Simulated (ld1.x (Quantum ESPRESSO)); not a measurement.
# Pseudopotential generation for Os: RRKJ, PBEsol

Aim: build the potential from the settings below, then test how well it stands in for the atom: other configurations, scattering, ghost states and the plane-wave cutoff that it needs.

The numbers are computed with ld1.x (Quantum ESPRESSO) 7.5 (PBEsol, scalar-relativistic, spin-unpolarised reference atom).

## (1) Starting point

The settings as typed:

```json
{"element": "osmium (Os, Z = 76)", "type": "norm-conserving RRKJ (Kleinman–Bylander form)", "frozen core": "[Xe] 4f14", "valence charge": "8", "reference configuration": "5d6 6s2 6p0", "partial waves": "6s (bound): rc 2.55 bohr; 6p (bound, empty): rc 2.50 bohr; 5d (bound): rc 1.85 bohr", "local potential": "the d channel", "core correction": "a·sin(br)/r model core, default radius (core density twice the valence density)"}
```

The outer shells as boxes (Hund's rule for the drawing; the calculation is spin-unpolarised):

```
[Xe] core
4f [↑↓][↑↓][↑↓][↑↓][↑↓][↑↓][↑↓]
5d [↑↓][↑ ][↑ ][↑ ][↑ ]
6s [↑↓]
6p [  ][  ][  ]
```

The nodes and maxima of the atom's own shells, from an earlier all-electron run, set the scale for the radii.

All-electron outer shells of the reference configuration (PBEsol, scalar-relativistic, ld1.x):

```csv
shell,level (eV),outermost node (bohr),outermost maximum (bohr)
4f,-52.02,–,0.40
5p,-50.86,0.55,1.03
5d,-6.29,0.60,1.36
6s,-6.19,1.20,2.48
6p,-1.23,1.44,3.51
```

## (2) Generation

Os.in reads:

```
 &input
   title='Os', zed=76., rel=1, dft='PBESOL', iswitch=3,
   config='[Xe] 4f14 5d6 6s2 6p0',
   nld=3, rlderiv=2.75, eminld=-2.0, emaxld=5.0, deld=0.02
 /
 &inputp
   pseudotype=2, tm=.false., rho0=0.005, lloc=2,
   nlcc=.true.,
   file_pseudopw='Os.UPF', file_wfcaegen='ae.wfc', file_wfcncgen='nc.wfc', file_beta='beta', file_chi='chi'
 /
3
6S  1  0   2.00   0.00  2.55  2.55  0.0
6P  2  1   0.00   0.00  2.50  2.50  0.0
5D  3  2   6.00   0.00  1.85  1.85  0.0
 &test
   configts(1)='5d6 6s2 6p0'
 /
```

The run is started by

```console
ld1.x < Os.in > Os.out
```

The output, Os.out (without the banner and most projector matrices):

```text
     Program LD1 v.7.5
     --------------------------- All-electron run ----------------------------

     Os
     scalar relativistic calculation

     atomic number is 76.00
     dft =PBESOL   lsd =0 sic =0 latt =0  beta=0.20 tr2=1.0E-14
     Exchange-correlation= PBESOL
                           (   1   4  10   8   0   0   0)
     mesh =1275 r(mesh) =  98.91557 a.u. xmin = -7.00 dx = 0.01250
     1 Ry =  13.60569312 eV, c = 137.03599908

     n l     nl                  e(Ry)          e(Ha)          e(eV)
     1 0     1S 1( 2.00)     -5428.1758     -2714.0879    -73854.0935
     2 0     2S 1( 2.00)      -945.3856      -472.6928    -12862.6268
     2 1     2P 1( 6.00)      -823.2099      -411.6050    -11200.3415
     3 0     3S 1( 2.00)      -219.9895      -109.9948     -2993.1102
     3 1     3P 1( 6.00)      -184.1242       -92.0621     -2505.1369
     4 0     4S 1( 2.00)       -46.4009       -23.2004      -631.3158
     4 1     4P 1( 6.00)       -34.6380       -17.3190      -471.2743
     3 2     3D 1(10.00)      -144.0654       -72.0327     -1960.1092
     5 0     5S 1( 2.00)        -6.7323        -3.3662       -91.5981
     5 1     5P 1( 6.00)        -3.7382        -1.8691       -50.8611
     4 2     4D 1(10.00)       -20.0430       -10.0215      -272.6991
     4 3     4F 1(14.00)        -3.8235        -1.9118       -52.0217
     5 2     5D 1( 6.00)        -0.4620        -0.2310        -6.2855
     6 0     6S 1( 2.00)        -0.4548        -0.2274        -6.1873
     6 1     6P 1( 0.00)        -0.0906        -0.0453        -1.2329

     final scf error:  2.9E-16 reached in  29 iterations

     Etot =  -34497.821360 Ry,  -17248.910680 Ha, -469366.770842 eV

     Ekin =   38242.691081 Ry,   19121.345541 Ha,  520318.319048 eV
     Encl =  -85517.352213 Ry,  -42758.676107 Ha,-1163522.850902 eV
     Eh   =   13443.271206 Ry,    6721.635603 Ha,  182905.022594 eV
     Exc  =    -666.431434 Ry,    -333.215717 Ha,   -9067.261582 eV

     normalization and overlap integrals

     s(1S/1S) =  1.000000  <r> =   0.0177  <r2> =    0.0004  r(max) =   0.0110
     s(2S/2S) =  1.000000  <r> =   0.0749  <r2> =    0.0066  r(max) =   0.0636
     s(2P/2P) =  1.000000  <r> =   0.0673  <r2> =    0.0055  r(max) =   0.0520
     s(3S/3S) =  1.000000  <r> =   0.1939  <r2> =    0.0430  r(max) =   0.1794
     s(3P/3P) =  1.000000  <r> =   0.1946  <r2> =    0.0439  r(max) =   0.1772
     s(4S/4S) =  1.000000  <r> =   0.4319  <r2> =    0.2106  r(max) =   0.4042
     s(4P/4P) =  1.000000  <r> =   0.4596  <r2> =    0.2402  r(max) =   0.4250
     s(3D/3D) =  1.000000  <r> =   0.1762  <r2> =    0.0364  r(max) =   0.1450
     s(5S/5S) =  1.000000  <r> =   1.0056  <r2> =    1.1355  r(max) =   0.9110
     s(5P/5P) =  1.000000  <r> =   1.1694  <r2> =    1.5497  r(max) =   1.0323
     s(4D/4D) =  1.000000  <r> =   0.4891  <r2> =    0.2769  r(max) =   0.4357
     s(4F/4F) =  1.000000  <r> =   0.5566  <r2> =    0.3823  r(max) =   0.4042
     s(5D/5D) =  1.000000  <r> =   1.8164  <r2> =    3.9945  r(max) =   1.3590
     s(6S/6S) =  1.000000  <r> =   2.9655  <r2> =   10.0668  r(max) =   2.4763
     s(6P/6P) =  1.000000  <r> =   4.6432  <r2> =   25.6773  r(max) =   3.5140

     ------------------------ End of All-electron run ------------------------

     --------------------- Generating NC pseudopotential ---------------------

      Generating local pot.: lloc=2, matching radius rcloc =   1.8500

      Computing core charge for nlcc:

       r > 1.31 : true rho core
       r < 1.31 : rho core = a sin(br)/r    a=  11.14  b=   1.98

      Integrated core pseudo-charge :  10.30

      Wfc   6S  rcut= 2.571  Estimated cut-off energy=        6.82 Ry
      Using 4 Bessel functions for this wfc, rho(0) = 0.005
      This function has    0 nodes for 0 < r <    2.571

      Wfc   6P  rcut= 2.507  Estimated cut-off energy=       26.80 Ry
      This function has    0 nodes for 0 < r <    2.507

     ------------------- End of pseudopotential generation -------------------

     [... the all-electron block is printed once more ...]


     Computing logarithmic derivative in   2.75395
     Computing logarithmic derivative in   2.75395
     Computing the partial wave expansion
     R is outside the sphere for l=    0 j= 0.00
     R is outside the sphere for l=    1 j= 0.00
       no projector for channel:   2

     ---------------------- Testing the pseudopotential ----------------------

     Os
     scalar relativistic calculation

     atomic number is 76.00   valence charge is  8.00
     dft =PBESOL   lsd =0 sic =0 latt =0  beta=0.20 tr2=1.0E-14
     mesh =1275 r(mesh) =  98.91557 xmin = -7.00 dx = 0.01250

     n l     nl             e AE (Ry)        e PS (Ry)    De AE-PS (Ry)
     3 2     5D   1( 6.00)       -0.46198       -0.46198        0.00000
     1 0     6S   1( 2.00)       -0.45476       -0.45476        0.00000
     2 1     6P   1( 0.00)       -0.09062       -0.09062       -0.00000

     eps = 4.4E-15  iter = 19

     Etot =  -34497.821360 Ry,  -17248.910680 Ha, -469366.770842 eV
     Etotps =   -45.051651 Ry,     -22.525825 Ha,    -612.958937 eV

     Ekin =      24.158952 Ry,      12.079476 Ha,     328.699291 eV
     Encl =     -75.177554 Ry,     -37.588777 Ha,   -1022.842732 eV
     Ehrt =      27.810274 Ry,      13.905137 Ha,     378.378051 eV
     Ecxc =     -22.830794 Ry,     -11.415397 Ha,    -310.628780 eV
     (Ecc =     -14.532912 Ry,      -7.266456 Ha,    -197.730345 eV)
     Epseu=       0.987471 Ry,       0.493736 Ha,      13.435233 eV

     ---------------------- End of pseudopotential test ----------------------
```

Run time: 1.5 s. Hardware: 1 thread of Neoverse-V2, shared host. (Generation and the later configuration tests together.)

Partial waves on a coarse radial grid (AE all-electron, PS pseudo):

```csv
r (bohr),6s AE,6s PS,6p AE,6p PS
0.128,-0.1277,0.0223,-0.0784,0.0023
0.255,0.0990,0.0420,0.0496,0.0090
0.382,0.1762,0.0582,0.1163,0.0192
0.510,-0.0269,0.0711,0.0253,0.0322
0.638,-0.2253,0.0830,-0.0932,0.0467
0.765,-0.3092,0.0973,-0.1718,0.0618
0.893,-0.2852,0.1185,-0.1996,0.0771
1.020,-0.1910,0.1499,-0.1854,0.0924
1.148,-0.0612,0.1939,-0.1425,0.1083
1.275,0.0766,0.2495,-0.0839,0.1253
1.402,0.2074,0.3143,-0.0179,0.1447
1.530,0.3239,0.3844,0.0499,0.1673
1.658,0.4216,0.4537,0.1153,0.1937
1.785,0.4994,0.5162,0.1757,0.2236
1.912,0.5592,0.5685,0.2305,0.2566
2.040,0.6032,0.6086,0.2798,0.2918
2.168,0.6329,0.6360,0.3230,0.3272
2.295,0.6504,0.6518,0.3601,0.3610
2.422,0.6579,0.6582,0.3918,0.3918
2.550,0.6572,0.6572,0.4186,0.4186
2.678,0.6497,0.6497,0.4407,0.4407
2.805,0.6370,0.6370,0.4585,0.4585
2.932,0.6200,0.6200,0.4724,0.4724
3.060,0.5997,0.5997,0.4831,0.4831
3.188,0.5771,0.5771,0.4906,0.4906
3.315,0.5529,0.5529,0.4953,0.4953
```

## (3) Transferability test

Os.test.in reads:

```
 &input
   title='Os', zed=76., rel=1, dft='PBESOL', iswitch=2,
   config='[Xe] 4f14 5d6 6s2 6p0'
 /
 &test
   file_pseudo='Os.UPF', nconf=8,
   configts(1)='5d6 6s2 6p0',
   configts(2)='5d6 6s1 6p0',
   configts(3)='5d6 6s0 6p0',
   configts(4)='5d5 6s0 6p0',
   configts(5)='5d6.5 6s1.5 6p0',
   configts(6)='5d7 6s1 6p0',
   configts(7)='5d6 6s1.5 6p0',
   configts(8)='5d6 6s0 6p1'
 /
```

The run is started by

```console
ld1.x < Os.test.in > Os.test.out
```

Os.test.out, the pseudopotential blocks, each with the warnings that came before it:

```text
     ---------------------- Testing the pseudopotential ----------------------

     Os
     scalar relativistic calculation

     atomic number is 76.00   valence charge is  8.00
     dft =PBESOL   lsd =0 sic =0 latt =0  beta=0.20 tr2=1.0E-14
     mesh =1275 r(mesh) =  98.91557 xmin = -7.00 dx = 0.01250

     n l     nl             e AE (Ry)        e PS (Ry)    De AE-PS (Ry)
     3 2     5D   1( 6.00)       -0.46198       -0.46198        0.00000
     1 0     6S   1( 2.00)       -0.45476       -0.45476        0.00000
     2 1     6P   1( 0.00)       -0.09062       -0.09062       -0.00000

     eps = 5.2E-16  iter = 13

     Etot =  -34497.821361 Ry,  -17248.910680 Ha, -469366.770844 eV
     Etotps =   -45.051651 Ry,     -22.525825 Ha,    -612.958932 eV

     Ekin =      24.158953 Ry,      12.079476 Ha,     328.699299 eV
     Encl =     -75.177554 Ry,     -37.588777 Ha,   -1022.842731 eV
     Ehrt =      27.810274 Ry,      13.905137 Ha,     378.378047 eV
     Ecxc =     -22.830794 Ry,     -11.415397 Ha,    -310.628780 eV
     (Ecc =     -14.532912 Ry,      -7.266456 Ha,    -197.730345 eV)
     Epseu=       0.987471 Ry,       0.493736 Ha,      13.435232 eV

     ---------------------- End of pseudopotential test ----------------------

     ---------------------- Testing the pseudopotential ----------------------

     Os
     [...]
     n l     nl             e AE (Ry)        e PS (Ry)    De AE-PS (Ry)
     3 2     5D   1( 6.00)       -1.04243       -1.04039       -0.00203
     1 0     6S   1( 1.00)       -0.96931       -0.97078        0.00147
     2 1     6P   1( 0.00)       -0.51879       -0.51928        0.00049

     eps = 3.9E-15  iter = 22

     Etot =  -34497.114030 Ry,  -17248.557015 Ha, -469357.147125 eV
     Etotps =   -44.343402 Ry,     -22.171701 Ha,    -603.322715 eV
     dEtot_ae =       0.707330 Ry
     dEtot_ps =       0.708249 Ry,   Delta E=      -0.000919 Ry

     [...]
     ---------------------- End of pseudopotential test ----------------------

     Warning: n=2, l=1 expected 0 nodes, found 1
     ---------------------- Testing the pseudopotential ----------------------

     Os
     [...]
     n l     nl             e AE (Ry)        e PS (Ry)    De AE-PS (Ry)
     3 2     5D   1( 6.00)       -1.68717       -1.68324       -0.00393
     1 0     6S   1( 0.00)       -1.52758       -1.53173        0.00415
     2 1     6P   1( 0.00)       -1.00186       -1.00186        0.00000

     eps = 3.5E-16  iter = 10

     Etot =  -34495.868979 Ry,  -17247.934490 Ha, -469340.207344 eV
     Etotps =   -43.095261 Ry,     -21.547631 Ha,    -586.340899 eV
     dEtot_ae =       1.952381 Ry
     dEtot_ps =       1.956389 Ry,   Delta E=      -0.004008 Ry

     [...]
     ---------------------- End of pseudopotential test ----------------------

     ---------------------- Testing the pseudopotential ----------------------

     Os
     [...]
     n l     nl             e AE (Ry)        e PS (Ry)    De AE-PS (Ry)
     3 2     5D   1( 5.00)       -2.57362       -2.58142        0.00780  !
     1 0     6S   1( 0.00)       -2.23323       -2.23706        0.00383
     2 1     6P   1( 0.00)       -1.61084       -1.61084        0.00000

     eps = 5.4E-15  iter =  7

     Etot =  -34493.746456 Ry,  -17246.873228 Ha, -469311.328938 eV
     Etotps =   -40.971400 Ry,     -20.485700 Ha,    -557.444293 eV
     dEtot_ae =       4.074905 Ry
     dEtot_ps =       4.080251 Ry,   Delta E=      -0.005346 Ry

     [...]
     ---------------------- End of pseudopotential test ----------------------

     ---------------------- Testing the pseudopotential ----------------------

     Os
     [...]
     n l     nl             e AE (Ry)        e PS (Ry)    De AE-PS (Ry)
     3 2     5D   1( 6.50)       -0.40277       -0.40037       -0.00239
     1 0     6S   1( 1.50)       -0.42757       -0.42923        0.00166
     2 1     6P   1( 0.00)       -0.07941       -0.08025        0.00084

     eps = 4.2E-15  iter = 10

     Etot =  -34497.816992 Ry,  -17248.908496 Ha, -469366.711412 eV
     Etotps =   -45.046074 Ry,     -22.523037 Ha,    -612.883065 eV
     dEtot_ae =       0.004368 Ry
     dEtot_ps =       0.005576 Ry,   Delta E=      -0.001208 Ry

     [...]
     ---------------------- End of pseudopotential test ----------------------

     ---------------------- Testing the pseudopotential ----------------------

     Os
     [...]
     n l     nl             e AE (Ry)        e PS (Ry)    De AE-PS (Ry)
     3 2     5D   1( 7.00)       -0.34776       -0.34448       -0.00328
     1 0     6S   1( 1.00)       -0.40180       -0.40545        0.00364
     2 1     6P   1( 0.00)       -0.06900       -0.07047        0.00148

     eps = 3.3E-15  iter =  9

     Etot =  -34497.797311 Ry,  -17248.898656 Ha, -469366.443638 eV
     Etotps =   -45.023455 Ry,     -22.511727 Ha,    -612.575305 eV
     dEtot_ae =       0.024049 Ry
     dEtot_ps =       0.028196 Ry,   Delta E=      -0.004147 Ry

     [...]
     ---------------------- End of pseudopotential test ----------------------

     ---------------------- Testing the pseudopotential ----------------------

     Os
     [...]
     n l     nl             e AE (Ry)        e PS (Ry)    De AE-PS (Ry)
     3 2     5D   1( 6.00)       -0.74297       -0.74198       -0.00100
     1 0     6S   1( 1.50)       -0.70537       -0.70599        0.00062
     2 1     6P   1( 0.00)       -0.29555       -0.29581        0.00027

     eps = 7.1E-15  iter = 13

     Etot =  -34497.532054 Ry,  -17248.766027 Ha, -469362.834633 eV
     Etotps =   -44.762089 Ry,     -22.381045 Ha,    -609.019247 eV
     dEtot_ae =       0.289306 Ry
     dEtot_ps =       0.289562 Ry,   Delta E=      -0.000255 Ry

     [...]
     ---------------------- End of pseudopotential test ----------------------

     ---------------------- Testing the pseudopotential ----------------------

     Os
     [...]
     n l     nl             e AE (Ry)        e PS (Ry)    De AE-PS (Ry)
     3 2     5D   1( 6.00)       -1.14708       -1.14854        0.00146
     1 0     6S   1( 0.00)       -1.04423       -1.04780        0.00357
     2 1     6P   1( 1.00)       -0.58084       -0.58194        0.00110

     eps = 9.0E-15  iter = 11

     Etot =  -34496.657122 Ry,  -17248.328561 Ha, -469350.930565 eV
     Etotps =   -43.884737 Ry,     -21.942368 Ha,    -597.082259 eV
     dEtot_ae =       1.164239 Ry
     dEtot_ps =       1.166914 Ry,   Delta E=      -0.002675 Ry

     [...]
     ---------------------- End of pseudopotential test ----------------------
```

The tests as a table, with energies relative to 5d6 6s2 6p0. A star marks tests that logged a warning.

```tsv
valence configuration	charge	ΔE all-electron (eV)	error AE − PS (meV)
5d6 6s1 6p0	+1	9.624	-13
5d6 6s0 6p0 *	+2	26.563	-55
5d5 6s0 6p0	+3	55.442	-73
5d6.5 6s1.5 6p0	0	0.059	-16
5d7 6s1 6p0	0	0.327	-56
5d6 6s1.5 6p0	+0.5	3.936	-3.5
5d6 6s0 6p1	+1	15.840	-36
```

## (4) Scattering by logarithmic derivatives

Taken from the files of the generation run. The phase is arctan(r·u′/u) with u = r·R, unwrapped, with energies in Ry. A pole is an energy at which the radial function vanishes at the test radius. The pseudo phase is shifted by a multiple of π to meet the all-electron one at the reference energy. Levels narrower than the energy grid can be missing from the poles. The last column is the largest difference on the grid between −1 and +1 Ry.

```tsv
channel	radius (bohr)	reference (Ry)	poles AE	poles PS	window around the reference with phases within 0.05 rad (Ry)	largest difference near zero (rad)
s	2.75	-0.45	1.40	1.35	below 3.0	0.004
p	2.75	-0.09	2.96	-0.64, 3.01	-0.5 to 4.9	3.068
d	2.75	-0.46	-0.09	-0.09	the whole range	0.001
```

Phases (rad) along the scan:

```csv
E (Ry),p AE,p PS,s AE,s PS
-2.00,1.297,4.418,1.207,1.207
-1.52,1.248,4.366,1.091,1.091
-1.04,1.172,4.277,0.809,0.808
-0.56,1.032,1.096,-0.112,-0.112
-0.08,0.700,0.701,-1.069,-1.070
0.40,-0.185,-0.151,-1.367,-1.370
0.88,-0.999,-0.961,-1.493,-1.497
1.36,-1.296,-1.272,-1.565,-1.572
1.84,-1.428,-1.413,-1.618,-1.629
2.32,-1.504,-1.494,-1.664,-1.683
2.80,-1.556,-1.550,-1.712,-1.747
3.28,-1.598,-1.596,-1.769,-1.844
3.76,-1.635,-1.639,-1.851,-2.058
4.24,-1.672,-1.686,-1.997,-2.893
4.72,-1.715,-1.750,-2.349,-4.147
```

## (5) Cutoff and ghost test in a Bessel basis

A separate test, outside the generator: the pseudo-atom's Hamiltonian at the reference potential is diagonalised in spherical Bessel functions j_l(qr) that vanish at 20 bohr, with q² up to the cutoff.

All-electron valence levels (Ry): 6s -0.4548, 6p -0.0906, 5d -0.4620. The lowest levels of each channel (Ry) by cutoff; the last column sums, over occupied levels, occupation times the distance from the level at 400 Ry. A positive value at high cutoff is not a bound level.

```csv
cutoff (Ry),s #1,s #2,p #1,p #2,d #1,f #1,Σ f·Δε (mRy)
8,-1.4376,-0.4264,-0.0908,0.0522,-0.0525,0.1133,2513.9
12,-3.0076,-0.4421,-0.0915,0.0522,-0.2176,0.1133,1491.3
21,-4.0624,-0.4538,-0.5190,-0.0906,-0.4177,0.1133,267.6
30,-4.1474,-0.4547,-0.6459,-0.0906,-0.4558,0.1133,37.0
35,-4.1499,-0.4547,-0.6539,-0.0906,-0.4608,0.1133,7.4
45,-4.1504,-0.4548,-0.6557,-0.0906,-0.4619,0.1133,0.4
55,-4.1510,-0.4548,-0.6557,-0.0906,-0.4619,0.1133,0.4
400,-4.1513,-0.4548,-0.6562,-0.0906,-0.4620,0.1133,0.0
```

The sum stays within 10 mRy from 35 Ry and within 1 mRy from 45 Ry. The sum leaves out empty levels, which can need more. Ghost test: ghost states, bound below the all-electron valence or empty levels of the same l: s at -56.5 eV, p at -8.9 eV.

## (6) What came out

| quantity | value |
| --- | --- |
| cutoffs for 10 and 1 mRy, occupied levels | 35 Ry and 45 Ry |
| bound ghosts | s at -56.48 eV, p at -8.93 eV |
| largest test error (AE − PS) | -73 meV, for 5d5 6s0 6p0 |
| largest phase difference near zero energy, channels read | 3.068 rad |

**Reading.** A bound ghost (s, p) makes it unfit for use: electrons can fall into a state that the atom doesn't have. The worst unpolarised test, 5d5 6s0 6p0, is off by 73 meV on 55.4 eV; by total energies transferability rates as fair. That test lies far up in energy; among those under 40 eV, nearer to bonding, the largest error is 56 meV. By its cutoff, 35 Ry for the looser tolerance, it is soft on the atom at that tolerance. The slowest occupied level is 5d: taken alone it needs 40 Ry to come within 1 mRy, against 21 Ry for 6s. Of the channels read, p scatters worst near zero energy, by up to 3.07 rad. A step near π is an extra or missing state, not a misfit of shape. The pseudo curves have a pole with no partner nearby in the atom's: p at -0.64 Ry. These are tests on the free atom; a crystal test is still owed.
